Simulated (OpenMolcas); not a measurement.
# GaHCl2O (SMILES [OH][Ga]([Cl])[Cl]): a chain of runs, part 2 of 3

OpenMolcas 26.06. Earlier steps stand in the parts before.

**5. The energy along one coordinate at SC-NEVPT2(2,2)/ANO-R1 (sfX2C, RICD fitting, pt2 variant SC-NEVPT2) (run 4)**

File step4.inp:

```
>>> COPY $CurrDir/step2.RasOrb $Project.RasOrb
>>> ForEach K in (1, 2, 3, 4, 5, 6, 7, 8, 9)
&GATEWAY
COORD=$CurrDir/point$K.xyz
BASIS=ANO-R1
GROUP=NoSym
RICD
&SEWARD
&RASSCF
FILEORB=$Project.RasOrb
SPIN=1
NACTEL=2 0 0
INACTIVE=36
RAS2=2
ORBLISTING=Nothing
&CASPT2
SC-NEVPT2
FROZEN=20
>>> EndDo
```

The run is started by

```bash
$ export MOLCAS_MEM=1860
$ pymolcas step4.inp > step4.log
```

Standard output:

```text
--- Start Module: gateway ---

                                              &GATEWAY

                       available to each process: 1.9 GB of memory, 1 thread

++    Symmetry information:
      ---------------------

                    Character Table for C1

                             E
                    a        1  x, y, xy, Rz, z, xz, Ry, yz, Rx, I
--

++    Basis set information:
      ----------------------

      Basis set label: O.ANO-R...3S2P1D.

      Electronic valence basis set:
      ------------------
      Associated Effective Charge   8.000000 au
      Associated Actual Charge      8.000000 au
      Nuclear Model: Finite nucleus - Gaussian distribution
        Gaussian exponent, Xi/bohr**(-2):  5.86314E+08

      Shell  nPrim  nBasis  Cartesian Spherical Contaminant
         s      13       3        X
         p       8       2        X
         d       4       1                 X

      Basis set label: GA.ANO-R...5S4P3D1F.

      Electronic valence basis set:
      ------------------
      Associated Effective Charge  31.000000 au
      Associated Actual Charge     31.000000 au
      Nuclear Model: Finite nucleus - Gaussian distribution
        Gaussian exponent, Xi/bohr**(-2):  2.62670E+08

      Shell  nPrim  nBasis  Cartesian Spherical Contaminant
         s      20       5        X
         p      15       4        X
         d       9       3                 X
         f       6       1                 X

      Basis set label: CL.ANO-R...4S3P1D.

      Electronic valence basis set:
      ------------------
      Associated Effective Charge  17.000000 au
      Associated Actual Charge     17.000000 au
      Nuclear Model: Finite nucleus - Gaussian distribution
        Gaussian exponent, Xi/bohr**(-2):  3.84638E+08

      Shell  nPrim  nBasis  Cartesian Spherical Contaminant
         s      17       4        X
         p      11       3        X
         d       7       1                 X

      Basis set label: H.ANO-R...2S1P.

      Electronic valence basis set:
      ------------------
      Associated Effective Charge   1.000000 au
      Associated Actual Charge      1.000000 au
      Nuclear Model: Finite nucleus - Gaussian distribution
        Gaussian exponent, Xi/bohr**(-2):  2.12482E+09

      Shell  nPrim  nBasis  Cartesian Spherical Contaminant
         s       7       2        X
         p       4       1        X
--

++    Molecular structure info:
      -------------------------

                    ************************************************
                    **** Cartesian Coordinates / bohr, angstrom ****
                    ************************************************

     Center  Label                x              y              z                     x              y              z
        1      O1               0.742403       2.325060       0.654117              0.392863       1.230369       0.346144
        2      GA2              0.485401      -0.980260       0.296770              0.256863      -0.518731       0.157044
        3      CL3              2.834589      -3.089513       1.998763              1.500000      -1.634900       1.057700
        4      CL4             -2.399077      -2.571031      -1.994712             -1.269537      -1.360531      -1.055556
        5      H5              -0.523146       3.237420      -0.275439             -0.276837       1.713169      -0.145756

                    ***************************************
                    *    InterNuclear Distances / bohr    *
                    ***************************************

               1 O1            2 GA2           3 CL3           4 CL4           5 H5
    1 O1       0.000000
    2 GA2      3.334500        0.000000
    3 CL3      5.958433        3.586700        0.000000
    4 CL4      6.391941        4.012687        6.603630        0.000000
    5 H5       1.816065        4.374176        7.515083        6.341382        0.000000

                    *******************************************
                    *    InterNuclear Distances / angstrom    *
                    *******************************************

               1 O1            2 GA2           3 CL3           4 CL4           5 H5
    1 O1       0.000000
    2 GA2      1.764541        0.000000
    3 CL3      3.153067        1.898000        0.000000
    4 CL4      3.382469        2.123422        3.494491        0.000000
    5 H5       0.961020        2.314714        3.976811        3.355715        0.000000
--

            Nuclear Potential Energy            456.93962955 au

--- Stop Module: gateway /rc=_RC_ALL_IS_WELL_ ---
--- Module gateway spent 2 seconds ---

--- Start Module: seward ---

                                              &SEWARD

                       available to each process: 1.9 GB of memory, 1 thread

               SEWARD will generate:
                  Multipole Moment integrals up to order  2
                  Kinetic Energy integrals
                  Nuclear Attraction integrals (finite nuclei - Gaussian type)
                  One-Electron Hamiltonian integrals
                  Velocity integrals
                  Relativistic X2C integrals
                  Orbital angular momentum around (  0.3852  -1.4439   0.1975 )
                  Velocity quadrupole around (  0.3852  -1.4439   0.1975 )
                  Atomic mean-field integrals
                  RI decomposed two-electron repulsion integrals stored Cholesky style
                   - acCD auxiliary basis
                   - CD Threshold:   1.00E-04

[... 102 lines left out ...]
                                         RASSCF iterations: Energy and convergence statistics
[... 23 lines left out ...]
      conf/sym  11     Coeff  Weight
[... 24 lines left out ...]
      Final state energy(ies):
[... 102 lines left out ...]
      Spin density orbitals for root   1 are written to the SPDORB.1 file
[... 93 lines left out ...]
      Reference energy:       -2939.7599647273
[... 16 lines left out ...]
      Total energy:           -2940.6635679838
[... 275 lines left out ...]
      Convergence after 16 iterations
[... 16 lines left out ...]
      Natural orbitals and occupation numbers for root  1
[... 23 lines left out ...]
::    RASSCF root number  1 Total energy:  -2939.78362800
[... 111 lines left out ...]
 ###    WARNING: User changed nr of frozen orbitals.                         ###
[... 84 lines left out ...]
      Total energy:           -2940.6840483927
[... 15 lines left out ...]
      Reference weight:           0.81595
[... 281 lines left out ...]
      Note: transformation to natural orbitals
[... 12 lines left out ...]
      *                                                    Final results                                                     *
[... 20 lines left out ...]
      Von Neumann Entropy (Root   1) =  0.09700
[... 156 lines left out ...]
      Imaginary shift                            0.00
[... 40 lines left out ...]
      Reference weight:           0.81164
[... 27 lines left out ...]
::    SC-NEVPT2 Root  1     Total energy:  -2940.67794783
[... 270 lines left out ...]
      printout of CI-coefficients larger than  0.05 for root  1
[... 12 lines left out ...]
++    Final optimization conditions:
[... 46 lines left out ...]
      Dipole Moment (debye):
[... 146 lines left out ...]
 Compute H0 matrices for state    1
[... 29 lines left out ...]
  FINAL SC-NEVPT2 RESULT:
[... 200 lines left out ...]
      Nuclear repulsion energy =  385.05488925
[... 91 lines left out ...]
      energy=   -2939.699524
[... 15 lines left out ...]
      RASSCF energy for state  1                  -2939.69952416
[... 112 lines left out ...]
      Natural orbitals for root   1 are written to the RASORB.1 file
[... 92 lines left out ...]
  FINAL PC-NEVPT2 RESULT:
[... 15 lines left out ...]
      Reference energy:       -2939.6995241564
[... 268 lines left out ...]
                                         RASSCF iterations: Energy and convergence statistics
[... 23 lines left out ...]
      conf/sym  11     Coeff  Weight
[... 24 lines left out ...]
      Final state energy(ies):
[... 103 lines left out ...]
      Spin density orbitals for root   1 are written to the SPDORB.1 file
[... 93 lines left out ...]
      Reference energy:       -2939.6663311144
[... 16 lines left out ...]
      Total energy:           -2940.5562432812
[... 275 lines left out ...]
      Convergence after 10 iterations
[... 16 lines left out ...]
      Natural orbitals and occupation numbers for root  1
[... 23 lines left out ...]
::    RASSCF root number  1 Total energy:  -2939.65321484
[... 112 lines left out ...]
 ###    WARNING: User changed nr of frozen orbitals.                         ###
[... 84 lines left out ...]
      Total energy:           -2940.5398797674
[... 15 lines left out ...]
      Reference weight:           0.81602
[... 281 lines left out ...]
      Note: transformation to natural orbitals
[... 12 lines left out ...]
      *                                                    Final results                                                     *
[... 20 lines left out ...]
      Von Neumann Entropy (Root   1) =  0.99318
[... 157 lines left out ...]
      Imaginary shift                            0.00
[... 40 lines left out ...]
      Reference weight:           0.81649
[... 27 lines left out ...]
::    SC-NEVPT2 Root  1     Total energy:  -2940.53577639
[... 272 lines left out ...]
      printout of CI-coefficients larger than  0.05 for root  1
[... 12 lines left out ...]
++    Final optimization conditions:
[... 46 lines left out ...]
      Dipole Moment (debye):
[... 26 lines left out ...]
      Total       -0.7725   0.6602  -0.0000  -0.2986   0.4110
--

      Natural Bond Order analysis for root number:  1

++    Natural Bond Order analysis
      ---------------------------
      Based on LoProp computed density
      -------------------------------------------------------------------------------------
      Atom A       Atom B       Bond Order
      -------------------------------------------------------------------------------------
      NBO located      0.999 non-bonded electrons on atom O1
      NBO located      1.007 non-bonded electrons on atom GA2
      NBO located      1.002 non-bonded electrons on atom GA2
      NBO located      0.998 non-bonded electrons on atom GA2
      NBO located      0.998 non-bonded electrons on atom GA2
      NBO located      0.998 non-bonded electrons on atom GA2
      NBO located      0.999 non-bonded electrons on atom GA2
      NBO located      0.999 non-bonded electrons on atom GA2
      NBO located      1.000 non-bonded electrons on atom GA2
      NBO located      0.999 non-bonded electrons on atom GA2
      NBO located      0.999 non-bonded electrons on atom GA2
      NBO located      1.000 non-bonded electrons on atom GA2
      NBO located      1.000 non-bonded electrons on atom GA2
      NBO located      1.000 non-bonded electrons on atom GA2
      NBO located      1.000 non-bonded electrons on atom GA2
      NBO located      1.001 non-bonded electrons on atom CL3
      NBO located      1.000 non-bonded electrons on atom CL3
      NBO located      1.000 non-bonded electrons on atom CL3
      NBO located      1.000 non-bonded electrons on atom CL3
      NBO located      1.000 non-bonded electrons on atom CL3
      NBO located      1.000 non-bonded electrons on atom CL3
      NBO located      0.999 non-bonded electrons on atom CL4
      NBO located      1.000 non-bonded electrons on atom CL4
      NBO located      1.000 non-bonded electrons on atom CL4
      NBO located      1.000 non-bonded electrons on atom CL4
      NBO located      1.000 non-bonded electrons on atom CL4
      The remaining   11.987 electrons are to be considered as diffuse
--

--

      Average orbitals are written to the RASORB file
      Natural orbitals for root   1 are written to the RASORB.1 file
      Spin density orbitals for root   1 are written to the SPDORB.1 file

--- Stop Module: rasscf /rc=_RC_ALL_IS_WELL_ ---
--- Module rasscf spent 2 seconds ---

--- Start Module: caspt2 ---

                                              &CASPT2

                       available to each process: 1.9 GB of memory, 1 thread

 ###############################################################################
 ###    WARNING: User changed nr of frozen orbitals.                         ###
 ###############################################################################

++    Wave function specifications:
      -----------------------------

      Number of closed shell electrons          32
      Number of electrons in active shells       2
      Max number of holes in RAS1 space          0
      Max number of electrons in RAS3 space      0
      Number of inactive orbitals               16
      Number of active orbitals                  2
      Number of secondary orbitals              56
      Spin quantum number                      0.0
      State symmetry                             1
      Number of CSFs                             3
      Number of CASSCF root(s) available         1
      NEVPT2 state passed to geometry opt.       1
      A file JOBMIX will be created
      This is a CASSCF or RASSCF reference function
--

++    Orbital specifications:
      -----------------------

      Symmetry species                           1
                                                 a
      Frozen orbitals                           20
      Inactive orbitals                         16
      Active orbitals                            2
      Secondary orbitals                        56
      Deleted orbitals                           0
      Number of basis functions                 94
--

++    NEVPT2 specifications:
      ----------------------

      Type of calculation                        SS-NEVPT2
      Internal contraction for energies          partially and strongly contracted
                                                 (PC-NEVPT2 and SC-NEVPT2)
      Denominator threshold for SC-NEVPT2        1.00E-09
      Fock operator                              state-specific
      0th-order Hamiltonian                      DYALL
      IPEA shift                                 0.00
      Real shift                                 0.00
      Imaginary shift                            0.00
      The input orbitals will be transformed to quasi-canonical
--

--------------------------------------------------------------------------------
 Estimated memory requirements:
  POLY3 :                   250070
  RHS:                      706016
  SIGMA :                   684112
  PRPCTL:                        0
 Available workspace:    232486068

++ NEVPT2 computation for group   1

********************************************************************************
 Multi-State initialization phase begins for group   1
--------------------------------------------------------------------------------
********************************************************************************
 Compute H0 matrices for state    1
--------------------------------------------------------------------------------
--------------------------------------------------------------------------------
 H0 matrices have been computed.

********************************************************************************
  NEVPT2 EQUATION SOLUTION
--------------------------------------------------------------------------------

  Total nr of NEVPT2 parameters:
   Before reduction:      545480
   After  reduction:      536340

 Variance of |WF0>:       5.8460102209
-----------------------------------------------------------------------------------------------------------------------------

  FINAL PC-NEVPT2 RESULT:

      Reference energy:       -2939.6500110157
      E2 (Non-variational):      -0.8850890956
      E2 (Variational):          -0.8850890956
      Total energy:           -2940.5351001113
      Residual norm:              0.0000000000
      Reference weight:           0.81661

      Contributions to the PC-NEVPT2 correlation energy
      Active & Virtual Only:         -0.0000048175
      One Inactive Excited:          -0.0658990816
      Two Inactive Excited:          -0.8191851965

  FINAL SC-NEVPT2 RESULT:

      Reference energy:       -2939.6500110157
      E2 (Non-variational):      -0.8850885302
      E2 (Variational):          -0.8850885302
      Total energy:           -2940.5350995459
      Residual norm:              0.0000000000
      Reference weight:           0.81661

      Contributions to the SC-NEVPT2 correlation energy
      Active & Virtual only:         -0.0000048365
      One Inactive Excited:          -0.0658985231
      Two Inactive Excited:          -0.8191851706

   (Skip denominator check etc. with SC-NEVPT2 wavefunction)

   (Skipping property calculation,
    use PROP keyword to activate)
--

  Total SC-NEVPT2 energies:
::    SC-NEVPT2 Root  1     Total energy:  -2940.53509955

  A NEW JOBIPH FILE NAMED 'JOBMIX' IS PREPARED.
********************************************************************************
--- Stop Module: caspt2 /rc=_RC_ALL_IS_WELL_ ---

>>> END FOREACH

.##################.
.# Happy landing! #.
.##################.

    Timing: Wall=107.17 User=98.28 System=7.17
```

It took 1.8 min on 1 thread of Arm Neoverse V2, shared host; peak memory 0.15 GiB.

The scan, from its lowest point:

```csv
Cl3–Ga2 (Å),energy (kJ/mol)
1.898,53.5
2.109,0.0
2.320,15.8
2.637,112.3
3.058,236.0
3.586,335.3
4.218,378.4
5.062,389.0
6.328,390.8
```

[end of part 2 of 3]
